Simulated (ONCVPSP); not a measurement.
**Gadolinium: generating and testing an ONCV potential**

Task: generate the file, and judge it by its errors in other configurations, its logarithmic derivatives, its ghosts and its cutoff.

Method: ONCVPSP 4.0.1.1 (patched build), PBEsol, scalar-relativistic.

**1. The design**

Typed settings, in words:

```
element                 : gadolinium (Gd, Z = 64)
type                    : optimised norm-conserving Vanderbilt (ONCV)
frozen core             : [Kr] 4d10
valence charge          : 18
reference configuration : 4f6 5s2 5p6 5d2 6s2
partial waves           : 5s+6s: rc 2.10 bohr, ncon 3, nbas 6, qcut 4.8 1/bohr, 2 projectors; 5p: rc 2.05 bohr, ncon 4, nbas 8, qcut 6.9 1/bohr, 2 projectors, debl 3.3 Ha; 5d: rc 2.90 bohr, ncon 3, nbas 7, qcut 6 1/bohr, 2 projectors, debl 2.1 Ha; 4f: rc 1.10 bohr, ncon 4, nbas 8, qcut 16.7 1/bohr, 2 projectors, debl 1.5 Ha
local potential         : polynomial inside 1.10 bohr (lpopt 5, dvloc0 0 Ha)
core correction         : polynomial model core, fcfact 0.2
```

**2. Generating the potential**

Input file Gd.dat:

```
# ATOM AND REFERENCE CONFIGURATION
# atsym  z   nc   nv     iexc    psfile
  Gd 64.00    9    5  -116133      upf
#
#   n    l    f
    1    0    2.00
    2    0    2.00
    2    1    6.00
    3    0    2.00
    3    1    6.00
    3    2   10.00
    4    0    2.00
    4    1    6.00
    4    2   10.00
    4    3    6.00
    5    0    2.00
    5    1    6.00
    5    2    2.00
    6    0    2.00
#
# PSEUDOPOTENTIAL AND OPTIMIZATION
# lmax
    3
#
#   l,   rc,      ep,       ncon, nbas, qcut
    0    2.10    0.00    3    6    4.80
    1    2.05    0.00    4    8    6.90
    2    2.90    0.00    3    7    6.00
    3    1.10    0.00    4    8   16.70
#
# LOCAL POTENTIAL
# lloc, lpopt,  rc(5),   dvloc0
    4    5    1.10    0.00
#
# VANDERBILT-KLEINMAN-BYLANDER PROJECTORs
# l, nproj, debl
    0    2    3.70
    1    2    3.30
    2    2    2.10
    3    2    1.50
#
# MODEL CORE CHARGE
# icmod, fcfact, rcfact
    1    0.20    0.00
#
# LOG DERIVATIVE ANALYSIS
# epsh1, epsh2, depsh
   -3.00    5.00    0.02
#
# OUTPUT GRID
# rlmax, drl
    6.00    0.01
#
# TEST CONFIGURATIONS
# ncnf
    4
# nvcnf
#   n    l    f
    5
    4    3    7.00
    5    0    2.00
    5    1    6.00
    5    2    1.00
    6    0    2.00
#
    5
    4    3    7.00
    5    0    2.00
    5    1    6.00
    5    2    1.00
    6    0    1.00
#
    5
    4    3    7.00
    5    0    2.00
    5    1    6.00
    5    2    1.00
    6    0    0.00
#
    5
    4    3    7.00
    5    0    2.00
    5    1    6.00
    5    2    2.00
    6    0    1.00
#
```

Launch:

```
$ oncvpsp.x < Gd.dat > Gd.out
```

What the program wrote to Gd.out (without the consistency checks and plot data):

```text
ONCVPSP  (Optimized Norm-Conservinng Vanderbilt PSeudopotential)
scalar-relativistic version 4.0.1.1, modified

#   n    l    f        energy (Ha)
    1    0    2.00    -1.8408199E+03
    2    0    2.00    -3.0420159E+02
    2    1    6.00    -2.7075820E+02
    3    0    2.00    -6.7696013E+01
    3    1    6.00    -5.7337821E+01
    3    2   10.00    -4.3658034E+01
    4    0    2.00    -1.3863692E+01
    4    1    6.00    -1.0441363E+01
    4    2   10.00    -5.7067959E+00
    4    3    6.00    -5.6203131E-01
    5    0    2.00    -1.9602205E+00
    5    1    6.00    -1.1047603E+00
    5    2    2.00    -1.3225716E-01
    6    0    2.00    -1.6305691E-01

Reference configufation results
  iterations    27
  all-electron total energy (Ha)   -1.12669478D+04

Begin loop to  construct optimized pseudo wave functions
and semi-local pseudopoentials for all angular momenta

Calculating optimized projector #   1

 for l=   0

    Fraction of norm inside rc  0.950426
    Optimizing pswf for qcut=   4.80 a_B^-1,  ecut=  11.54 Ha
    Residual kinetic energy error=  4.70D-05 Ha

    Energy error per electron        Cutoff
         Ha          eV             Ha
         0.01000     0.27211        4.65
         0.00100     0.02721        8.55
         0.00010     0.00272       11.04
         0.00001     0.00027       25.54

Calculating optimized projector #   2

 for l=   0

    Fraction of norm inside rc  0.064603
    Optimizing pswf for qcut=   4.80 a_B^-1,  ecut=  11.54 Ha
    Residual kinetic energy error=  5.76D-05 Ha

    Energy error per electron        Cutoff
         Ha          eV             Ha
         0.01000     0.27211        2.77
         0.00100     0.02721        8.32
         0.00010     0.00272       11.10
         0.00001     0.00027       24.64

   Wellstate for l =  1  n =  7
     eigenvalue =   2.1952
     asymptotic potential =   2.6952
     half-point radius =  3.4321

Calculating optimized projector #   1

 for l=   1

    Fraction of norm inside rc  0.849517
    Optimizing pswf for qcut=   6.90 a_B^-1,  ecut=  23.80 Ha
    Residual kinetic energy error=  4.64D-07 Ha

    Energy error per electron        Cutoff
         Ha          eV             Ha
         0.01000     0.27211        6.16
         0.00100     0.02721       14.71
         0.00010     0.00272       18.20
         0.00001     0.00027       20.82

Calculating optimized projector #   2

 for l=   1

    Fraction of norm inside rc  0.158489
    Optimizing pswf for qcut=   6.90 a_B^-1,  ecut=  23.80 Ha
    Residual kinetic energy error=  1.10D-05 Ha

    Energy error per electron        Cutoff
         Ha          eV             Ha
         0.01000     0.27211       11.03
         0.00100     0.02721       17.63
         0.00010     0.00272       21.26
         0.00001     0.00027       24.18

   Wellstate for l =  2  n =  8
     eigenvalue =   1.9677
     asymptotic potential =   2.4677
     half-point radius =  5.7376

Calculating optimized projector #   1

 for l=   2

    Fraction of norm inside rc  0.697575
    Optimizing pswf for qcut=   6.00 a_B^-1,  ecut=  18.01 Ha
    Residual kinetic energy error=  5.23D-10 Ha

    Energy error per electron        Cutoff
         Ha          eV             Ha
         0.01000     0.27211        6.47
         0.00100     0.02721        8.89
         0.00010     0.00272       10.97
         0.00001     0.00027       12.75

Calculating optimized projector #   2

 for l=   2

    Fraction of norm inside rc  0.192434
    Optimizing pswf for qcut=   6.00 a_B^-1,  ecut=  18.01 Ha
    Residual kinetic energy error=  8.45D-09 Ha

    Energy error per electron        Cutoff
         Ha          eV             Ha
         0.01000     0.27211        7.95
         0.00100     0.02721       10.32
         0.00010     0.00272       12.40
         0.00001     0.00027       14.13

   Wellstate for l =  3  n =  5
     eigenvalue =   0.9380
     asymptotic potential =   1.4380
     half-point radius =  3.5006

Calculating optimized projector #   1

 for l=   3

    Fraction of norm inside rc  0.800317
    Optimizing pswf for qcut=  16.69 a_B^-1,  ecut= 139.35 Ha
    Residual kinetic energy error=  1.47D-06 Ha

    Energy error per electron        Cutoff
         Ha          eV             Ha
         0.01000     0.27211       98.18
         0.00100     0.02721      112.82
         0.00010     0.00272      123.01
         0.00001     0.00027      131.66

Calculating optimized projector #   2

 for l=   3

    Fraction of norm inside rc  0.051633
    Optimizing pswf for qcut=  16.69 a_B^-1,  ecut= 139.35 Ha
    Residual kinetic energy error=  5.83D-07 Ha

    Energy error per electron        Cutoff
         Ha          eV             Ha
         0.01000     0.27211       84.99
         0.00100     0.02721      103.33
         0.00010     0.00272      117.62
         0.00001     0.00027      128.34

Construct Vanderbilt / Kleinmman-Bylander projectors

B matrix Hermiticity error, ll=   0
   1   2    1.6277E-04

  Orthonormal projector coefficients  1.2836E+01  1.3462E+00

B matrix Hermiticity error, ll=   1
   1   2   -3.9312E-04

  Orthonormal projector coefficients  1.0977E+01  1.2969E+00

B matrix Hermiticity error, ll=   2
   1   2    9.7061E-05

  Orthonormal projector coefficients  6.5666E+00  6.5942E-01

B matrix Hermiticity error, ll=   3
   1   2    2.9040E-04

  Orthonormal projector coefficients -2.5024E+01 -7.1238E+00

Model core correction analysis
  based on d2Exc/dn_idn_j

d2excae - all-electron derivatives

   -2.176387D-02   -1.233142D-02   -9.118624D-03   -3.206086D-03
   -9.756733D-04
   -1.233054D-02   -2.602037D-02   -2.286205D-02   -9.626740D-03
   -1.546876D-03
   -9.118193D-03   -2.286744D-02   -2.284281D-02   -1.278150D-02
   -2.133598D-03
   -3.230516D-03   -9.713982D-03   -1.302141D-02   -1.369778D-02
   -4.626630D-03
   -1.024597D-03   -1.694651D-03   -2.601911D-03   -5.633878D-03
   -3.741933D-03

d2excps - pseudofunction derivatives with no core correction

   -5.616506D-02   -2.587003D-02   -1.393512D-02   -3.858552D-03
   -2.150382D-03
   -2.587014D-02   -2.661074D-02   -2.273467D-02   -9.610129D-03
   -1.756036D-03
   -1.393504D-02   -2.273990D-02   -2.409325D-02   -1.327149D-02
   -2.146461D-03
   -3.883031D-03   -9.697284D-03   -1.351137D-02   -1.387519D-02
   -4.644270D-03
   -2.199390D-03   -1.903556D-03   -2.614715D-03   -5.651525D-03
   -3.760630D-03

rms 2nd derivative error    8.006533E-03

Polynomial model core charge

d2excps - pseudofunction derivatives with core correction

   -3.334153D-02   -1.726224D-02   -1.064987D-02   -3.339390D-03
   -1.366973D-03
   -1.726157D-02   -2.126548D-02   -2.023649D-02   -9.166081D-03
   -1.303536D-03
   -1.064947D-02   -2.024166D-02   -2.260088D-02   -1.301364D-02
   -1.954115D-03
   -3.363812D-03   -9.253201D-03   -1.325351D-02   -1.385266D-02
   -4.609845D-03
   -1.415879D-03   -1.451212D-03   -2.422371D-03   -5.617113D-03
   -3.721334D-03

rms 2nd derivative error    2.999316E-03

Pseudoatom total energy -110.660754

Diagnostic tests using Vanderbilt-Kleinman-Bylander pseudopotentials
  1 or more projectors used as specified by nproj input data

   l    rcore       rmatch      e in        delta e   norm test  slope test

   0   2.1016952   2.1655072  -1.9602205   0.0000206   1.0002872   1.0002879
   0   2.1016952   2.1655072  -0.1630569   0.0000035   1.0000379   1.0000153

   1   2.0520022   2.1143054  -1.1047603  -0.0000022   1.0000833   1.0000902
   1   2.0520022   2.1143054   2.1952397   0.0000499   1.0002534   1.0002534

   2   2.9030913   2.9912354  -0.1322572  -0.0000009   1.0000249   1.0000240
   2   2.9030913   2.9912354   1.9677428   0.0000139   1.0001140   1.0001140

   3   1.1015084   1.1349526  -0.5620313   0.0000098   1.0003237   1.0003070
   3   1.1015084   1.1349526   0.9379687  -0.0000037   1.0005574   1.0005574

 Testing for bound ghosts
   n   l    E NL Schr. Eq   E Basis Diag.   E Cutoff

       0                       -2.515026     29.17  WARNING - GHOST(-)
   1   0       -1.960200       -1.960177     29.17
   2   0       -0.163053       -0.133920     29.17

   2   1       -1.104763       -1.104754     72.11

   3   2       -0.132258       -0.131766     30.64

   4   3       -0.562022       -0.559538    320.53

 Testing for highly-localized positive-energy ghosts
       l    <radius>/rc     E Basis Diag.   E Cutoff

       1        0.630740        5.350130     72.11  WARNING - GHOST(+)

Test configuration 0

   n   l     f        eae           eps        diff
   1   0  2.0000-1840.81994246
   2   0  2.0000 -304.20159017
   2   1  6.0000 -270.75819558
   3   0  2.0000  -67.69601337
   3   1  6.0000  -57.33782133
   3   2 10.0000  -43.65803406
   4   0  2.0000  -13.86369212
   4   1  6.0000  -10.44136323
   4   2 10.0000   -5.70679591
   4   3  6.0000   -0.56203131   -0.56202155    9.76D-06
   5   0  2.0000   -1.96022052   -1.96019991    2.06D-05
   5   1  6.0000   -1.10476031   -1.10476254   -2.23D-06
   5   2  2.0000   -0.13225716   -0.13225804   -8.85D-07
   6   0  2.0000   -0.16305691   -0.16305339    3.53D-06

    Total energies and differences
      AE_ref= -1.12669478D+04  AE_tst= -1.12669478D+04  dif=  0.00D+00
      PS_ref= -1.10660754D+02  PS_tst= -1.10660754D+02  dif= -9.38D-12
      PSP excitation error=  9.38D-12

Test configuration 1

psatom: WARNING lschvkbb convergence error n,l,iter=   4   3  40
ea(ii),et,emin,emax -3.250629E-01 -2.925566E-01 -2.925566E-01 -2.925566E-01
run_config: WARNING for fully non-local PS atom, stg. 1
 WARNING no output for configuration 2

Test configuration 2

psatom: WARNING lschvkbb convergence error n,l,iter=   1   0  41
ea(ii),et,emin,emax -1.971004E+00 -2.168105E+00 -2.168105E+00 -2.168105E+00
run_config: WARNING for fully non-local PS atom, stg. 1
 WARNING no output for configuration 3

Test configuration 3

psatom: WARNING lschvkbb convergence error n,l,iter=   4   3  43
ea(ii),et,emin,emax -6.727322E-01 -6.054590E-01 -6.054590E-01 -6.054590E-01
run_config: WARNING for fully non-local PS atom, stg. 1
 WARNING no output for configuration 4

Test configuration 4

psatom: WARNING lschvkbb convergence error n,l,iter=   4   3  43
ea(ii),et,emin,emax -2.663821E-01 -2.397439E-01 -2.397439E-01 -2.397439E-01
run_config: WARNING for fully non-local PS atom, stg. 1
 WARNING no output for configuration 5
```

Wall time 8.4 s (1 thread of Neoverse-N1, shared host).

All-electron and pseudo partial waves u(r) = r·R(r), from the program's wave files:

| r (bohr) | 4f AE | 4f PS | 5d AE | 5d PS |
| --- | --- | --- | --- | --- |
| 0.145 | 0.2048 | 0.0315 | 0.1920 | 0.0020 |
| 0.290 | 0.7265 | 0.3447 | -0.0751 | 0.0151 |
| 0.435 | 1.0482 | 0.9335 | -0.2850 | 0.0479 |
| 0.580 | 1.1166 | 1.2675 | -0.2474 | 0.1038 |
| 0.725 | 1.0450 | 1.1672 | -0.0784 | 0.1810 |
| 0.870 | 0.9208 | 0.9467 | 0.1193 | 0.2731 |
| 1.015 | 0.7875 | 0.7878 | 0.2966 | 0.3705 |
| 1.160 | 0.6631 | 0.6629 | 0.4371 | 0.4633 |
| 1.305 | 0.5534 | 0.5532 | 0.5391 | 0.5431 |
| 1.450 | 0.4596 | 0.4594 | 0.6071 | 0.6044 |
| 1.595 | 0.3806 | 0.3805 | 0.6475 | 0.6451 |
| 1.740 | 0.3148 | 0.3147 | 0.6664 | 0.6663 |
| 1.885 | 0.2603 | 0.2603 | 0.6694 | 0.6710 |
| 2.030 | 0.2154 | 0.2154 | 0.6610 | 0.6630 |
| 2.175 | 0.1785 | 0.1784 | 0.6446 | 0.6462 |
| 2.320 | 0.1481 | 0.1481 | 0.6230 | 0.6239 |
| 2.465 | 0.1231 | 0.1231 | 0.5980 | 0.5985 |
| 2.610 | 0.1025 | 0.1025 | 0.5713 | 0.5714 |
| 2.755 | 0.0855 | 0.0855 | 0.5436 | 0.5436 |
| 2.900 | 0.0715 | 0.0715 | 0.5157 | 0.5157 |
| 3.045 | 0.0599 | 0.0599 | 0.4881 | 0.4880 |
| 3.190 | 0.0503 | 0.0502 | 0.4609 | 0.4609 |
| 3.335 | 0.0422 | 0.0422 | 0.4346 | 0.4345 |
| 3.480 | 0.0355 | 0.0355 | 0.4091 | 0.4090 |
| 3.625 | 0.0299 | 0.0299 | 0.3845 | 0.3845 |
| 3.770 | 0.0252 | 0.0252 | 0.3610 | 0.3610 |

Densities times 4π (e/bohr³); a dash where the program caps the true core:

| r (bohr) | pseudo valence | true core | model core |
| --- | --- | --- | --- |
| 0.145 | 3.12 | – | 59.25 |
| 0.435 | 31.37 | – | 49.8 |
| 0.725 | 20.56 | 47.55 | 24.77 |
| 1.015 | 8.983 | 5.395 | 5.209 |
| 1.305 | 5.302 | 0.5432 | 0.5432 |
| 1.595 | 2.852 | 0.05552 | 0.05552 |
| 1.885 | 1.38 | 0.005857 | 0.005857 |
| 2.175 | 0.6729 | 0.0006399 | 0.0006399 |
| 2.465 | 0.3633 | 7.181e-05 | 7.181e-05 |
| 2.755 | 0.2215 | 8.253e-06 | 8.253e-06 |
| 3.045 | 0.1483 | 1.002e-06 | 1.002e-06 |
| 3.335 | 0.1046 | 1e-07 | 1e-07 |
| 3.625 | 0.07544 | 0 | 0 |

**3. Transferability, from the output's test configurations**

4 tests gave no usable energy difference (4f7 5s2 5p6 5d1 6s2; 4f7 5s2 5p6 5d1 6s1; 4f7 5s2 5p6 5d1 6s0; 4f7 5s2 5p6 5d2 6s1).

**4. Logarithmic derivatives**

Taken from the files of the generation run. The phase is arctan(r·R′/R) of the radial function R, unwrapped, with energies in Ha. A pole is an energy at which the radial function vanishes at the test radius. The pseudo phase is shifted by a multiple of π to meet the all-electron one at the reference energy. Levels narrower than the energy grid can be missing from the poles. The last column is the largest difference on the grid between −0.5 and +0.5 Ha.

| channel | radius (bohr) | reference (Ha) | poles AE | poles PS | window around the reference with phases within 0.05 rad (Ha) | largest difference near zero (rad) |
| --- | --- | --- | --- | --- | --- | --- |
| s | 2.13 | -0.16 | -1.69, 4.19 | -2.51, -1.69, 4.04 | above -2.5 | 0.000 |
| p | 2.08 | -1.10 | -0.52 | -0.52, 4.98 | the whole range | 0.000 |
| d | 2.94 | -0.13 | 0.18, 2.88 | 0.18, 2.88 | below 4.4 | 0.000 |
| f | 1.11 | -0.56 | 0.69 | 0.69 | the whole range | 0.000 |

Phases (rad) along the scan:

| E (Ha) | p AE | p PS | s AE | s PS |
| --- | --- | --- | --- | --- |
| -2.98 | 1.226 | 1.226 | 1.155 | 4.295 |
| -2.54 | 1.136 | 1.136 | 0.834 | 3.891 |
| -2.10 | 0.928 | 0.928 | -1.050 | -1.049 |
| -1.66 | 0.141 | 0.140 | -1.584 | -1.584 |
| -1.22 | -1.127 | -1.127 | -1.730 | -1.730 |
| -0.78 | -1.476 | -1.476 | -1.838 | -1.838 |
| -0.34 | -1.619 | -1.619 | -1.971 | -1.971 |
| 0.10 | -1.718 | -1.718 | -2.211 | -2.210 |
| 0.54 | -1.818 | -1.819 | -2.793 | -2.793 |
| 0.98 | -1.963 | -1.964 | -3.743 | -3.743 |
| 1.42 | -2.256 | -2.257 | -4.227 | -4.228 |
| 1.86 | -3.019 | -3.019 | -4.425 | -4.427 |
| 2.30 | -3.933 | -3.933 | -4.529 | -4.531 |
| 2.74 | -4.299 | -4.300 | -4.593 | -4.596 |
| 3.18 | -4.454 | -4.456 | -4.639 | -4.643 |
| 3.62 | -4.540 | -4.543 | -4.674 | -4.680 |
| 4.06 | -4.595 | -4.600 | -4.704 | -4.713 |
| 4.50 | -4.634 | -4.646 | -4.732 | -4.746 |
| 4.94 | -4.665 | -4.702 | -4.759 | -4.783 |

**5. Plane-wave cutoff and ghosts**

Read off the output, the cutoffs (Ha) at which the residual kinetic energy of the hardest occupied pseudo-wave falls to 1 and 0.1 mHa per electron: 113 Ha and 123 Ha.

The program's own ghost test: GHOST(-) flagged for s at -68.4 eV; GHOST(+) flagged for p at 145.6 eV.

Cutoff (Ha) at which the first wave of each channel reaches a given error (Ha per electron):

| error | s | p | d | f |
| --- | --- | --- | --- | --- |
| 1.0e-02 | 4.7 | 6.2 | 6.5 | 98.2 |
| 3.2e-03 | 7.2 | 12.3 | 7.8 | 105.6 |
| 1.0e-03 | 8.6 | 14.7 | 8.9 | 112.8 |
| 3.2e-04 | 9.6 | 16.6 | 10.0 | 118.1 |
| 1.0e-04 | 11.0 | 18.2 | 11.0 | 123.0 |
| 3.2e-05 | 15.0 | 19.5 | 11.9 | 127.7 |
| 1.0e-05 | 25.5 | 20.8 | 12.8 | 131.7 |

**6. Summary of results**

```
                                                quantity                        value
  cutoffs for 1 and 0.1 mHa per electron, occupied waves            113 Ha and 123 Ha
                                            bound ghosts               s at -68.44 eV
                                          GHOST(+) flags                  p at 146 eV
                                     configuration tests  no usable energy difference
largest phase difference near zero energy, channels read                    0.000 rad
 rms error of d²Exc/dn², without and with the model core            8.01 and 3.00 mHa
```

What this shows: A bound ghost (s) makes it unfit for use: electrons can fall into a state that the atom doesn't have. Of the tests 4 gave no usable energy difference, which is a warning in itself. It counts as very hard, with 113 Ha needed at the looser tolerance. At the looser tolerance the 4f wave is the slowest; 5p needs 15 Ha. Near zero energy the phases of the channels with partial waves agree within 0.001 rad. The pseudo curves have a pole with no partner nearby in the atom's: s at -2.51 Ha. The program also flags highly localised states, GHOST(+) (p). These are tests on the free atom; a crystal test is still owed.
